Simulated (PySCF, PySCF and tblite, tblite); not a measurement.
# C₆H₁₆Si₂: telling isomers apart by computed NMR, part 4 of 4

PySCF and tblite. Atoms count from 0. The steps go on from the part before.

## 18. Shieldings, isomer B, conformer 3: CAM-B3LYP/6-31G*

What the job is given:

```
{"job": {"xc": "CAM-B3LYP", "basis": "6-31G*", "kind": "nmr", "pop": false}, "charge": 0, "multiplicity": 1}
C     -2.664484     0.868691    -0.034465
C     -1.372090     0.054595     0.078913
C     -1.313375    -1.034603    -1.027757
Si     0.147996    -2.206173    -0.658073
C      1.339340    -1.099233     0.335282
C      1.205672     0.344683    -0.305608
Si     2.678803     1.387080     0.307400
C     -0.161665     1.008325     0.027688
H     -2.694067     1.640468     0.736069
H     -2.729342     1.348997    -1.011837
H     -3.531520     0.219375     0.090984
H     -1.377869    -0.442890     1.060775
H     -2.288757    -1.541057    -1.043350
H     -1.246393    -0.528395    -2.002290
H      0.787661    -2.654398    -1.883323
H     -0.276528    -3.367521     0.106875
H      2.394920    -1.409022     0.278342
H      1.129668    -1.025648     1.412003
H      1.227186     0.208442    -1.404162
H      2.576246     2.764309    -0.145890
H      2.689794     1.369716     1.759683
H      3.919592     0.815275    -0.184386
H     -0.105503     1.519699     0.997838
H     -0.347020     1.779050    -0.729246
```

Standard output:

```text
coarse grid: 19688 points
cycle   1  E = -817.1006389780  dE =  6.849e-01  |g| = 3.874e-01  |ddm| = 4.032e+00
cycle   2  E = -817.1160451987  dE = -1.541e-02  |g| = 3.279e-01  |ddm| = 6.779e-01
cycle   3  E = -817.1445209715  dE = -2.848e-02  |g| = 4.267e-02  |ddm| = 3.571e-01
cycle   4  E = -817.1449788599  dE = -4.579e-04  |g| = 1.895e-02  |ddm| = 6.454e-02
cycle   5  E = -817.1450685853  dE = -8.973e-05  |g| = 2.488e-03  |ddm| = 1.968e-02
cycle   6  E = -817.1450702339  dE = -1.649e-06  |g| = 5.256e-04  |ddm| = 3.287e-03
final grid: 177056 points
cycle   7  E = -817.0630507906  dE = -2.531e-05  |g| = 4.202e-03  |ddm| = 1.825e-02
cycle   8  E = -817.0630515813  dE = -7.907e-07  |g| = 4.055e-03  |ddm| = 8.741e-03
cycle   9  E = -817.0630558846  dE = -4.303e-06  |g| = 2.650e-04  |ddm| = 4.016e-03
cycle  10  E = -817.0630559006  dE = -1.598e-08  |g| = 1.378e-04  |ddm| = 4.185e-04
cycle  11  E = -817.0630559054  dE = -4.859e-09  |g| = 2.999e-05  |ddm| = 1.596e-04
cycle  12  E = -817.0630559057  dE = -2.583e-10  |g| = 5.076e-06  |ddm| = 4.163e-05
converged SCF energy = -817.0630559057

GIAO shielding tensors (ppm)
atom      isotropic    diamagn.    paramagn.     s11        s22        s33       span
  0 C      167.765     247.590     -79.825    151.739    158.614    192.943     41.205
  1 C      166.393     241.291     -74.898    163.553    166.770    168.857      5.304
  2 C      180.508     246.742     -66.234    168.910    174.725    197.888     28.978
  3 Si     445.312     882.475    -437.163    415.364    448.024    472.549     57.185
  4 C      184.466     247.450     -62.983    170.121    185.641    197.637     27.517
  5 C      177.632     244.811     -67.179    167.446    179.710    185.740     18.294
  6 Si     450.897     882.530    -431.634    417.493    426.085    509.112     91.619
  7 C      157.693     245.273     -87.580    139.272    156.911    176.895     37.623
  8 H       31.148      30.413       0.734     26.565     29.214     37.663     11.098
  9 H       31.583      30.994       0.589     28.476     29.751     36.523      8.048
 10 H       31.183      30.266       0.916     26.814     28.956     37.778     10.964
 11 H       30.407      32.793      -2.385     26.881     29.956     34.385      7.504
 12 H       31.463      30.323       1.140     26.342     30.116     37.930     11.588
 13 H       31.650      31.666      -0.016     28.660     29.369     36.920      8.260
 14 H       28.275      30.600      -2.325     24.643     25.918     34.264      9.621
 15 H       28.151      30.354      -2.203     24.234     25.724     34.494     10.260
 16 H       31.472      30.653       0.819     25.833     30.478     38.105     12.272
 17 H       31.579      32.355      -0.776     28.791     28.944     37.003      8.212
 18 H       31.023      32.399      -1.376     28.281     29.351     35.437      7.156
 19 H       28.577      30.324      -1.747     24.632     26.646     34.452      9.820
 20 H       28.900      31.097      -2.197     25.578     27.486     33.635      8.057
 21 H       28.671      30.352      -1.681     24.918     26.698     34.398      9.479
 22 H       30.603      33.259      -2.656     24.944     31.842     35.022     10.078
 23 H       30.979      33.247      -2.268     25.666     31.787     35.485      9.820
```

Run time: 26 s. Hardware: 1 thread of Intel Xeon 6985P-C at 2.30GHz, shared host; peak memory 0.99 GiB.

Key values: HOMO -8.63 eV, LUMO 2.20 eV; dipole 0.70 D.

## 19. Averages, isomer B: properties at CAM-B3LYP/6-31G*

What the job is given:

```
{"job": {"study": "conf", "smiles": "C[C@H]1C[SiH2]C[C@H]([SiH3])C1", "search": {"seed": 3052, "n_embed": 60, "ff_keep": 14, "window": 2.5, "nmax": 4, "temps": [250, 298.15, 350], "t_ref": 298.15, "order": 0.002}, "level": {"nmr": {"xc": "CAM-B3LYP", "basis": "6-31G*"}, "alter": {"geometry": "GFN1-xTB"}, "change": "CAM-B3LYP/6-31G*; GFN1-xTB geometries"}, "kind": "conf"}, "charge": 0, "multiplicity": 1}
C     -1.623463    -1.656477     0.425291
C     -1.282361    -0.687103    -0.709669
C     -1.890927     0.716921    -0.442491
Si    -0.978335     1.694778     0.911863
C      0.860504     1.408534     0.517505
C      1.109690    -0.123887     0.205792
Si     2.973170    -0.336070    -0.141281
C      0.233800    -0.624448    -0.976672
H     -1.161081    -2.628456     0.247767
H     -1.273858    -1.277353     1.387732
H     -2.703693    -1.792609     0.488107
H     -1.741552    -1.080778    -1.628521
H     -1.842543     1.271064    -1.394752
H     -2.966304     0.581375    -0.258425
H     -1.282043     1.198989     2.244333
H     -1.333587     3.102612     0.856568
H      1.540095     1.704529     1.331798
H      1.198327     1.994386    -0.353267
H      0.802257    -0.691607     1.101805
H      3.307907    -1.726912    -0.398920
H      3.335822     0.454449    -1.304623
H      3.737305     0.133219     1.000603
H      0.404837     0.018119    -1.848652
H      0.564296    -1.633512    -1.254337
```

Standard output:

```text
conformer  sym    E(xTB)   E(DFT)   G(298.15 K)  weight  dipole/D
    1     C1      0.000    0.300    0.307   0.3685    0.952
    2     C1      0.290    0.000    0.000   0.6189    0.739
    3     C1      2.624    2.563    2.308   0.0126    0.704

mean shielding (ppm) by class
class atoms           250 K   298.15 K      350 K
  0 C  0            171.033    170.915    170.811
  1 C  1            163.652    163.643    163.651
  2 C  2            176.716      176.7    176.708
  3 Si 3            452.342    452.289    452.213
  4 C  4            180.245    180.303    180.368
  5 C  5            176.945    176.854    176.792
  6 Si 6             452.08    452.206    452.292
  7 C  7            155.672    155.637    155.623
  8 H  8,9,10          31.2     31.203     31.205
  9 H  11            30.072     30.079     30.086
 10 H  12            31.207      31.21     31.213
 11 H  13            31.525      31.53     31.533
 12 H  14            28.239     28.243     28.246
 13 H  15             28.29     28.285     28.281
 14 H  16            31.241     31.241     31.241
 15 H  17            31.438     31.434     31.432
 16 H  18            30.512     30.512     30.514
 17 H  19,20,21      28.694     28.692     28.691
 18 H  22            30.609     30.606     30.604
 19 H  23            30.697     30.704      30.71
```

Run time: 79 s. Hardware: 1 thread of Intel Xeon 6985P-C at 2.30GHz, shared host. This counts the runs that the step sums up.

Against the first level, at 298 K (shieldings, ppm; largest changes first):

```csv
atoms,B97-2/pcSseg-1 in water,CAM-B3LYP/6-31G*,change
Si3,408.2,452.3,+44.1
Si6,415.5,452.2,+36.7
C7,145.0,155.6,+10.6
C1,153.9,163.6,+9.7
C0,161.3,170.9,+9.6
C5,168.7,176.9,+8.2
C2,169.3,176.7,+7.4
C4,174.3,180.3,+6.0
H16,30.69,31.24,+0.55
"H8, H9, H10",30.67,31.20,+0.53
```

Weights: from PBE0/def2-SVP in water energies 1: 44 %, 2: 54 %, 3: 2 %; from CAM-B3LYP/6-31G* energies 1: 37 %, 2: 62 %, 3: 1 % (with a dispersion term where the level has one and the same thermal terms, so they don't follow from the SCF energies alone). Times: 2.6 min and 79 s.

## 20. Which isomer fits the signals?

What the job is given:

```
{"job": {"study": "set", "relation": "diastereomers", "members": [{"smiles": "[CH3:1][C@@H:2]1[CH2:3][SiH2:4][CH2:5][C@H:6]([SiH3:7])[CH2:8]1"}, {"smiles": "[CH3:1][C@H:2]1[CH2:3][SiH2:4][CH2:5][C@H:6]([SiH3:7])[CH2:8]1"}], "charge": 0, "search": {"seed": 3052, "n_embed": 60, "ff_keep": 14, "window": 2.5, "nmax": 4, "temps": [250, 298.15, 350], "t_ref": 298.15, "order": 0.002}, "level": {"nmr": {"xc": "B97-2", "basis": "pcSseg-1", "solvent": "water"}, "sp": {"xc": "PBE0", "basis": "def2-SVP", "solvent": "water"}}, "dp4": {"C": [2.0, 10], "H": [0.2, 10]}, "second_levels": [{"nmr": {"xc": "CAM-B3LYP", "basis": "6-31G*"}, "wide": true, "alter": {"geometry": "GFN1-xTB"}, "change": "CAM-B3LYP/6-31G*; GFN1-xTB geometries"}], "kind": "set"}, "charge": 0, "multiplicity": 1}
C     -2.404796    -1.100890     0.894864
C     -1.320865    -0.095227     0.506225
C     -1.666451     0.563636    -0.829791
Si    -0.320868     1.795867    -1.349845
C      1.294251     0.858442    -1.008024
C      1.237776     0.163993     0.356994
Si     2.875641    -0.753010     0.706233
C      0.044571    -0.788922     0.454890
H     -3.378778    -0.617020     0.934269
H     -2.452861    -1.906385     0.164037
H     -2.199105    -1.536303     1.870941
H     -1.282068     0.681737     1.279721
H     -1.775508    -0.216846    -1.586271
H     -2.638473     1.052999    -0.749321
H     -0.387038     3.001990    -0.512027
H     -0.449833     2.165116    -2.763836
H      2.151569     1.532489    -1.040092
H      1.464673     0.108473    -1.783699
H      1.106426     0.938094     1.123379
H      2.830077    -1.351807     2.042247
H      3.061996    -1.806900    -0.294136
H      3.985022     0.199061     0.625826
H      0.062420    -1.475795    -0.395861
H      0.150489    -1.393030     1.360833
```

Standard output:

```text
isomer  G rel   conformers  SMILES
A     0.000      1   C[C@@H]1C[SiH2]C[C@H]([SiH3])C1
B     0.784      3   C[C@H]1C[SiH2]C[C@H]([SiH3])C1

signals of isomer B at the second level: probabilities [0.0, 1.0]
```

The 2 candidates (diastereomers), with energies and dipoles from their ensembles above, at 298 K; shieldings at B97-2/pcSseg-1 in water:

```csv
isomer,SMILES,conformers,ΔE,ΔG,μ rms (D)
A,C[C@@H]1C[SiH2]C[C@H]([SiH3])C1,1,0.00,0.00,0.81
B,C[C@H]1C[SiH2]C[C@H]([SiH3])C1,3,0.84,0.78,1.12
```

Energies in kcal/mol.

The signals of isomer B, computed at a second level (CAM-B3LYP/6-31G* on GFN1-xTB geometries), stand in for a spectrum. The test takes 6 C values, 9 H values (hydrogens on carbon alone). Each candidate's shieldings are matched to them by assigned atoms (like hydrogens of one group may swap) by a straight-line fit, or by a shift alone where signals are few or close (slope 1; a small slope inflates the errors), and the errors are weighed by Student-t tails (C: width 2.0 ppm, H: width 0.2 ppm).

```csv
candidate,C slope,C mean error,C largest,H slope,H mean error,H largest,P(C),P(H),P(all)
A,1.16,2.1,2.8,0.60,0.33,0.74,0.3,0.0,0.0
B,1.16,0.5,0.9,0.88,0.06,0.11,99.7,100.0,100.0
```

Errors in ppm, probabilities in per cent.

## 21. Outcome

What follows sums up all 4 parts.

| quantity | value |
| --- | --- |
| conformers, isomer A | 1; the first in weight is no. 1 (C1), 100 % at 298 K |
| root-mean-square dipole, isomer A | 0.81 D |
| averaged ¹³C shifts, isomer A (B97-2/pcSseg-1 in water) | 42.9, 38.3, 30.3, 23.4, 19.5, 13.6 ppm |
| averaged ¹H shifts, isomer A (B97-2/pcSseg-1 in water) | 3.98, 3.91, 3.58, 1.67, 1.46, 1.15, 1.08, 0.98, 0.95, 0.79, 0.58, 0.47 ppm |
| averaged ²⁹Si shifts, isomer A (B97-2/pcSseg-1 in water) | -47.3, -57.2 ppm |
| conformers, isomer B | 3; the first in weight is no. 2 (C1), 54 % at 298 K |
| root-mean-square dipole, isomer B | 1.12 D |
| averaged ¹³C shifts, isomer B (B97-2/pcSseg-1 in water) | 42.1, 33.2, 25.8, 18.4, 17.9, 12.8 ppm |
| averaged ¹H shifts, isomer B (B97-2/pcSseg-1 in water) | 3.98, 3.93, 3.63, 1.96, 1.76, 1.61, 1.49, 1.12, 1.11, 1.07, 0.82, 0.68 ppm |
| averaged ²⁹Si shifts, isomer B (B97-2/pcSseg-1 in water) | -54.0, -61.3 ppm |
| lowest in free energy | isomer A |
| signals of B (CAM-B3LYP/6-31G* on GFN1-xTB geometries) | best fit B, 100 % |

The search found one conformer for isomer A in the window, so the averages are its own values. At 298 K conformer 2 holds 54 % of the ensemble for isomer B (54 % at 250 K, 54 % at 350 K). xTB puts no. 1 lowest, DFT no. 2. Among conformers of isomer B over 5 %, H11 differs by 0.87 ppm, while the average moves by 0.01 ppm from 250 to 350 K. Between B97-2/pcSseg-1 in water and CAM-B3LYP/6-31G*, Si3 of isomer B changes most, by 44.1 ppm of raw shielding (the geometries differ too); the energies behind both averages, dispersion terms included where typed, rank the same conformer first. The test names the right isomer, B, with 100 %. The stand-in spectrum is computed, so it shares conformers and some errors with the candidates; a measured one would test harder.
